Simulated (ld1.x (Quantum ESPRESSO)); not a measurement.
# Pseudopotential generation for Pr: ultrasoft, PBE

Do these settings give a usable potential? It is generated, then checked for transferability, scattering, ghosts and hardness.

The numbers are computed with ld1.x (Quantum ESPRESSO) 7.5 (PBE, scalar-relativistic, spin-unpolarised reference atom).

## 1. The design

The settings as typed:

```
element                 : praseodymium (Pr, Z = 59)
type                    : ultrasoft
frozen core             : [Kr] 4d10
valence charge          : 13
reference configuration : 4f3 5s2 5p6 5d0 6s0 6p0 (charge +2)
partial waves           : 5s (bound): rcut 2.10, rcutus 2.50 bohr; 6s (bound, empty): rcut 2.10, rcutus 2.50 bohr; 5p (bound): rcut 2.30, rcutus 2.70 bohr; 6p (bound, empty): rcut 2.30, rcutus 2.70 bohr; 5d (bound, empty): rcut 3.45, rcutus 4.25 bohr; 5d channel at 4.1 Ry: rcut 3.45, rcutus 4.25 bohr; 4f (bound): rcut 1.35, rcutus 1.45 bohr; 4f channel at 2.4 Ry: rcut 1.35, rcutus 1.45 bohr
local potential         : all-electron potential smoothed inside 2.30 bohr (lloc = -2)
core correction         : not asked for
augmentation charge     : PSQ, radius 1.25 bohr
```

## 2. Generating the potential

The input, Pr.in:

```
 &input
   title='Pr', zed=59., rel=1, dft='PBE', iswitch=3,
   config='[Xe] 4f3 5d0 6s0 6p0',
   nld=4, rlderiv=4.60, eminld=-6.0, emaxld=5.0, deld=0.02
 /
 &inputp
   pseudotype=3, tm=.true., lloc=-2, rcloc=2.30,
   nlcc=.false.,
   which_augfun='PSQ', rmatch_augfun=1.25,
   file_pseudopw='Pr.UPF', file_wfcaegen='ae.wfc', file_wfcncgen='nc.wfc', file_beta='beta', file_chi='chi', file_wfcusgen='us.wfc'
 /
8
5S  1  0   2.00   0.00  2.10  2.50  0.0
6S  2  0   0.00   0.00  2.10  2.50  0.0
5P  2  1   6.00   0.00  2.30  2.70  0.0
6P  3  1   0.00   0.00  2.30  2.70  0.0
5D  3  2   0.00   0.00  3.45  4.25  0.0
5D  3  2   0.00   4.10  3.45  4.25  0.0
4F  4  3   3.00   0.00  1.35  1.45  0.0
4F  4  3   0.00   2.40  1.35  1.45  0.0
 &test
   configts(1)='4f3 5s2 5p6 5d0 6s0 6p0'
 /
```

Command:

```sh
$ ld1.x < Pr.in > Pr.out
```

What the program wrote to Pr.out (without the banner and most projector matrices):

```text
     Program LD1 v.7.5
     --------------------------- All-electron run ----------------------------

     Pr
     scalar relativistic calculation

     atomic number is 59.00
     dft =PBE   lsd =0 sic =0 latt =0  beta=0.20 tr2=1.0E-14
     Exchange-correlation= PBE
                           (   1   4   3   4   0   0   0)
     mesh =1255 r(mesh) =  99.23220 a.u. xmin = -7.00 dx = 0.01250
     1 Ry =  13.60569312 eV, c = 137.03599908

     n l     nl                  e(Ry)          e(Ha)          e(eV)
     1 0     1S 1( 2.00)     -3074.4703     -1537.2351    -41830.2988
     2 0     2S 1( 2.00)      -495.3830      -247.6915     -6740.0297
     2 1     2P 1( 6.00)      -443.3313      -221.6657     -6031.8300
     3 0     3S 1( 2.00)      -107.5972       -53.7986     -1463.9342
     3 1     3P 1( 6.00)       -91.1135       -45.5568     -1239.6628
     4 0     4S 1( 2.00)       -22.1281       -11.0640      -301.0677
     4 1     4P 1( 6.00)       -16.7448        -8.3724      -227.8243
     3 2     3D 1(10.00)       -67.9829       -33.9915      -924.9548
     5 0     5S 1( 2.00)        -3.8049        -1.9024       -51.7682
     5 1     5P 1( 6.00)        -2.5094        -1.2547       -34.1421
     4 2     4D 1(10.00)        -9.0487        -4.5243      -123.1136
     4 3     4F 1( 3.00)        -1.0172        -0.5086       -13.8395
     5 2     5D 1( 0.00)        -0.9925        -0.4963       -13.5043
     6 0     6S 1( 0.00)        -0.9694        -0.4847       -13.1893
     6 1     6P 1( 0.00)        -0.6999        -0.3500        -9.5228

     final scf error:  2.1E-15 reached in  25 iterations

     Etot =  -18473.466989 Ry,   -9236.733495 Ha, -251344.322773 eV

     Ekin =   19621.384125 Ry,    9810.692063 Ha,  266962.531055 eV
     Encl =  -44767.016334 Ry,  -22383.508167 Ha, -609086.286268 eV
     Eh   =    7103.146939 Ry,    3551.573469 Ha,   96643.237457 eV
     Exc  =    -430.981719 Ry,    -215.490860 Ha,   -5863.805017 eV

     normalization and overlap integrals

     s(1S/1S) =  1.000000  <r> =   0.0241  <r2> =    0.0008  r(max) =   0.0153
     s(2S/2S) =  1.000000  <r> =   0.1031  <r2> =    0.0125  r(max) =   0.0872
     s(2P/2P) =  1.000000  <r> =   0.0905  <r2> =    0.0100  r(max) =   0.0705
     s(3S/3S) =  1.000000  <r> =   0.2723  <r2> =    0.0847  r(max) =   0.2491
     s(3P/3P) =  1.000000  <r> =   0.2704  <r2> =    0.0848  r(max) =   0.2429
     s(4S/4S) =  1.000000  <r> =   0.6225  <r2> =    0.4372  r(max) =   0.5755
     s(4P/4P) =  1.000000  <r> =   0.6595  <r2> =    0.4945  r(max) =   0.6050
     s(3D/3D) =  1.000000  <r> =   0.2475  <r2> =    0.0721  r(max) =   0.2014
     s(5S/5S) =  1.000000  <r> =   1.5053  <r2> =    2.5459  r(max) =   1.3464
     s(5P/5P) =  1.000000  <r> =   1.7512  <r2> =    3.4713  r(max) =   1.5257
     s(4D/4D) =  1.000000  <r> =   0.7275  <r2> =    0.6143  r(max) =   0.6360
     s(4F/4F) =  1.000000  <r> =   1.1456  <r2> =    1.7862  r(max) =   0.6942
     s(5D/5D) =  1.000000  <r> =   2.6386  <r2> =    8.0699  r(max) =   2.1382
     s(6S/6S) =  1.000000  <r> =   3.7174  <r2> =   15.4029  r(max) =   3.3955
     s(6P/6P) =  1.000000  <r> =   4.4804  <r2> =   22.4284  r(max) =   4.0958

     ------------------------ End of All-electron run ------------------------

     --------------------- Generating US pseudopotential ---------------------

      Generating local potential from pseudized AE potential:
      Matching radius rcloc =   2.3000
      Enforcing V''(0)=0 (lloc=-2)

      Local pseudo, rcloc= 2.276 Estimated cut-off energy=     6.02 Ry
      Wfc-us  5S rcutus= 2.515  Estimated cut-off energy=     8.84 Ry
      Wfc-us  6S rcutus= 2.515  Estimated cut-off energy=    18.03 Ry
      Wfc-us  5P rcutus= 2.711  Estimated cut-off energy=    11.62 Ry
      Wfc-us  6P rcutus= 2.711  Estimated cut-off energy=    21.61 Ry
      Wfc-us  5D rcutus= 4.252  Estimated cut-off energy=     6.69 Ry
      Wfc-us  5D rcutus= 4.252  Estimated cut-off energy=     7.53 Ry
      Wfc-us  4F rcutus= 1.451  Estimated cut-off energy=    74.62 Ry
      Wfc-us  4F rcutus= 1.451  Estimated cut-off energy=   129.26 Ry

     Q pseudized with Bessel functions
     Expected ecutrho=     378.9806 due to l1=  2   l2=  3

     ------------------- End of pseudopotential generation -------------------

     [... the all-electron block is printed once more ...]


     Computing logarithmic derivative in   4.61233
     Computing logarithmic derivative in   4.61233
     Computing the partial wave expansion
     R is outside the sphere for l=    0 j= 0.00
     R is outside the sphere for l=    0 j= 0.00
     R is outside the sphere for l=    1 j= 0.00
     R is outside the sphere for l=    1 j= 0.00
     R is outside the sphere for l=    2 j= 0.00
     R is outside the sphere for l=    2 j= 0.00
     R is outside the sphere for l=    3 j= 0.00
     R is outside the sphere for l=    3 j= 0.00

     ---------------------- Testing the pseudopotential ----------------------

     Pr
     scalar relativistic calculation

     atomic number is 59.00   valence charge is 13.00
     dft =PBE   lsd =0 sic =0 latt =0  beta=0.20 tr2=1.0E-14
     mesh =1255 r(mesh) =  99.23220 xmin = -7.00 dx = 0.01250

     n l     nl             e AE (Ry)        e PS (Ry)    De AE-PS (Ry)
     4 3     4F   1( 3.00)       -1.01718       -1.01718        0.00000
     1 0     5S   1( 2.00)       -3.80489       -3.80489       -0.00000
     2 1     5P   1( 6.00)       -2.50940       -2.50940       -0.00000
     3 2     5D   1( 0.00)       -0.99255       -0.99255        0.00000
     2 0     6S   1( 0.00)       -0.96939       -0.96939       -0.00000
     3 1     6P   1( 0.00)       -0.69991       -0.69991       -0.00000

     eps = 7.5E-15  iter =  5

     Etot =  -18473.466989 Ry,   -9236.733495 Ha, -251344.322773 eV
     Etotps =   -92.415702 Ry,     -46.207851 Ha,   -1257.379683 eV

     Ekin =      32.627556 Ry,      16.313778 Ha,     443.920514 eV
     Encl =    -173.897163 Ry,     -86.948582 Ha,   -2365.991437 eV
     Ehrt =      70.029621 Ry,      35.014811 Ha,     952.801538 eV
     Ecxc =     -11.098038 Ry,      -5.549019 Ha,    -150.996500 eV
     Epseu=     -10.077678 Ry,      -5.038839 Ha,    -137.113797 eV

     ---------------------- End of pseudopotential test ----------------------
```

It took 2.6 s on 1 thread of Intel Xeon 6975P-C, shared host. (Generation and the later configuration tests together.)

All-electron and pseudo partial waves u(r) = r·R(r), from the program's wave files:

```csv
r (bohr),5d AE,5d PS
0.213,0.1413,0.0010
0.425,-0.2253,0.0075
0.638,-0.2622,0.0243
0.850,-0.0618,0.0544
1.062,0.1773,0.0986
1.275,0.3775,0.1561
1.488,0.5204,0.2230
1.700,0.6093,0.2940
1.912,0.6553,0.3635
2.125,0.6691,0.4256
2.338,0.6599,0.4748
2.550,0.6354,0.5073
2.762,0.6012,0.5216
2.975,0.5612,0.5180
3.188,0.5182,0.4989
3.400,0.4744,0.4679
3.613,0.4305,0.4295
3.825,0.3879,0.3882
4.038,0.3471,0.3472
4.250,0.3088,0.3088
4.462,0.2732,0.2732
4.675,0.2405,0.2405
4.888,0.2107,0.2107
5.100,0.1841,0.1841
5.313,0.1601,0.1601
5.525,0.1389,0.1389
```

## 3. Transferability test

The input, Pr.test.in:

```
 &input
   title='Pr', zed=59., rel=1, dft='PBE', iswitch=2,
   config='[Xe] 4f3 5d0 6s0 6p0'
 /
 &test
   file_pseudo='Pr.UPF', nconf=8,
   configts(1)='4f3 5s2 5p6 5d0 6s0 6p0',
   configts(2)='4f3 5s2 5p6 5d0 6s2 6p0',
   configts(3)='4f3 5s2 5p6 5d0 6s1 6p0',
   configts(4)='4f2 5s2 5p6 5d0 6s0 6p0',
   configts(5)='4f3 5s1 5p6 5d0 6s2 6p0',
   configts(6)='4f3 5s2 5p6 5d0 6s1 6p1',
   configts(7)='4f2 5s2 5p6 5d1 6s1 6p0',
   configts(8)='4f3 5s2 5p6 5d1 6s1 6p0'
 /
```

Command:

```sh
$ ld1.x < Pr.test.in > Pr.test.out
```

Pr.test.out, the pseudopotential blocks:

```text
     ---------------------- Testing the pseudopotential ----------------------

     Pr
     scalar relativistic calculation

     atomic number is 59.00   valence charge is 13.00
     dft =PBE   lsd =0 sic =0 latt =0  beta=0.20 tr2=1.0E-14
     mesh =1255 r(mesh) =  99.23220 xmin = -7.00 dx = 0.01250

     n l     nl             e AE (Ry)        e PS (Ry)    De AE-PS (Ry)
     4 3     4F   1( 3.00)       -1.01718       -1.01718        0.00000
     1 0     5S   1( 2.00)       -3.80489       -3.80489       -0.00000
     2 1     5P   1( 6.00)       -2.50940       -2.50940       -0.00000
     3 2     5D   1( 0.00)       -0.99255       -0.99255        0.00000
     2 0     6S   1( 0.00)       -0.96939       -0.96939       -0.00000
     3 1     6P   1( 0.00)       -0.69991       -0.69991       -0.00000

     eps = 7.5E-15  iter =  5

     Etot =  -18473.466989 Ry,   -9236.733495 Ha, -251344.322773 eV
     Etotps =   -92.415702 Ry,     -46.207851 Ha,   -1257.379683 eV

     Ekin =      32.627556 Ry,      16.313778 Ha,     443.920514 eV
     Encl =    -173.897163 Ry,     -86.948582 Ha,   -2365.991437 eV
     Ehrt =      70.029621 Ry,      35.014811 Ha,     952.801538 eV
     Ecxc =     -11.098038 Ry,      -5.549019 Ha,    -150.996500 eV
     Epseu=     -10.077678 Ry,      -5.038839 Ha,    -137.113797 eV

     ---------------------- End of pseudopotential test ----------------------
```

7 tests gave no usable energy difference (4f3 5s2 5p6 5d0 6s2 6p0; 4f3 5s2 5p6 5d0 6s1 6p0; 4f2 5s2 5p6 5d0 6s0 6p0; 4f3 5s1 5p6 5d0 6s2 6p0; others); the test run stopped with "negative rho".

## 4. Logarithmic derivatives

Taken from the files of the generation run. The phase is arctan(r·u′/u) with u = r·R, unwrapped, with energies in Ry. A pole is an energy at which the radial function vanishes at the test radius. The pseudo phase is shifted by a multiple of π to meet the all-electron one at the reference energy. Levels narrower than the energy grid can be missing from the poles. Left out: s, where the overlap operator is not positive , so their phases aren't trusted. The last column is the largest difference on the grid between −1 and +1 Ry.

```tsv
channel	radius (bohr)	reference (Ry)	poles AE	poles PS	window around the reference with phases within 0.05 rad (Ry)	largest difference near zero (rad)
p	4.61	-0.70	-2.51, -0.01, 2.97	-2.51, -0.02, 2.43	below 0.9	0.024
d	4.61	-0.99	-0.90, 1.08, 4.29	-0.90, 1.37, 4.29	below -0.4	0.653
f	4.61	-1.02	-1.00, 0.55, 2.83	-1.00, 0.55, 2.83	below 4.2	0.003
```

Phases (rad) along the scan:

```csv
E (Ry),d AE,d PS,f AE,f PS
-6.00,1.476,1.476,1.479,1.479
-5.48,1.471,1.471,1.474,1.474
-4.96,1.465,1.465,1.469,1.469
-4.44,1.458,1.458,1.463,1.463
-3.92,1.449,1.449,1.455,1.455
-3.40,1.437,1.438,1.445,1.445
-2.88,1.421,1.422,1.432,1.432
-2.36,1.398,1.399,1.415,1.415
-1.84,1.356,1.358,1.388,1.388
-1.32,1.221,1.229,1.339,1.339
-0.80,-1.692,-1.682,-1.883,-1.883
-0.28,-2.106,-1.992,-2.499,-2.497
0.24,-4.255,-3.752,-4.539,-4.538
0.76,-4.638,-4.551,-4.787,-4.786
1.28,-4.750,-4.696,-5.088,-5.085
1.80,-4.856,-4.792,-7.453,-7.452
2.32,-5.218,-4.995,-7.768,-7.768
2.84,-7.482,-7.338,-7.856,-7.856
3.36,-7.743,-7.737,-7.925,-7.925
3.88,-7.817,-7.817,-8.054,-8.050
4.40,-7.862,-7.862,-9.627,-9.458
4.92,-7.904,-7.903,-10.823,-10.811
```

## 5. Plane-wave convergence, by spherical Bessel functions

This step uses the generator's waves and projectors in a separate script. Basis: spherical Bessel functions vanishing at 20 bohr, q² up to the cutoff; potential fixed at the reference.

No cutoffs are read. The overlap operator is not positive in s (lowest eigenvalue -1.423), so the test is not defined there. The ghost test is not conclusive.

## 6. What came out

| quantity | value |
| --- | --- |
| cutoffs | not determined |
| bound ghosts | not determined |
| configuration tests | no usable energy difference |
| largest phase difference near zero energy, channels read | 0.653 rad |
| lowest eigenvalue of the overlap (Bessel basis) | -1.423 (s) |
| density cutoff estimated by the generator | 379 Ry |

What this shows: The overlap operator is not positive definite in s, so a plane-wave run would break down once the basis is large enough. The test run broke off, so later configurations gave nothing; no test gave an energy difference. No cutoffs are read. Ghosts could not be judged. Near zero energy the largest phase difference among the channels read is 0.65 rad, in the d channel. All of this concerns the isolated atom, not yet a solid.
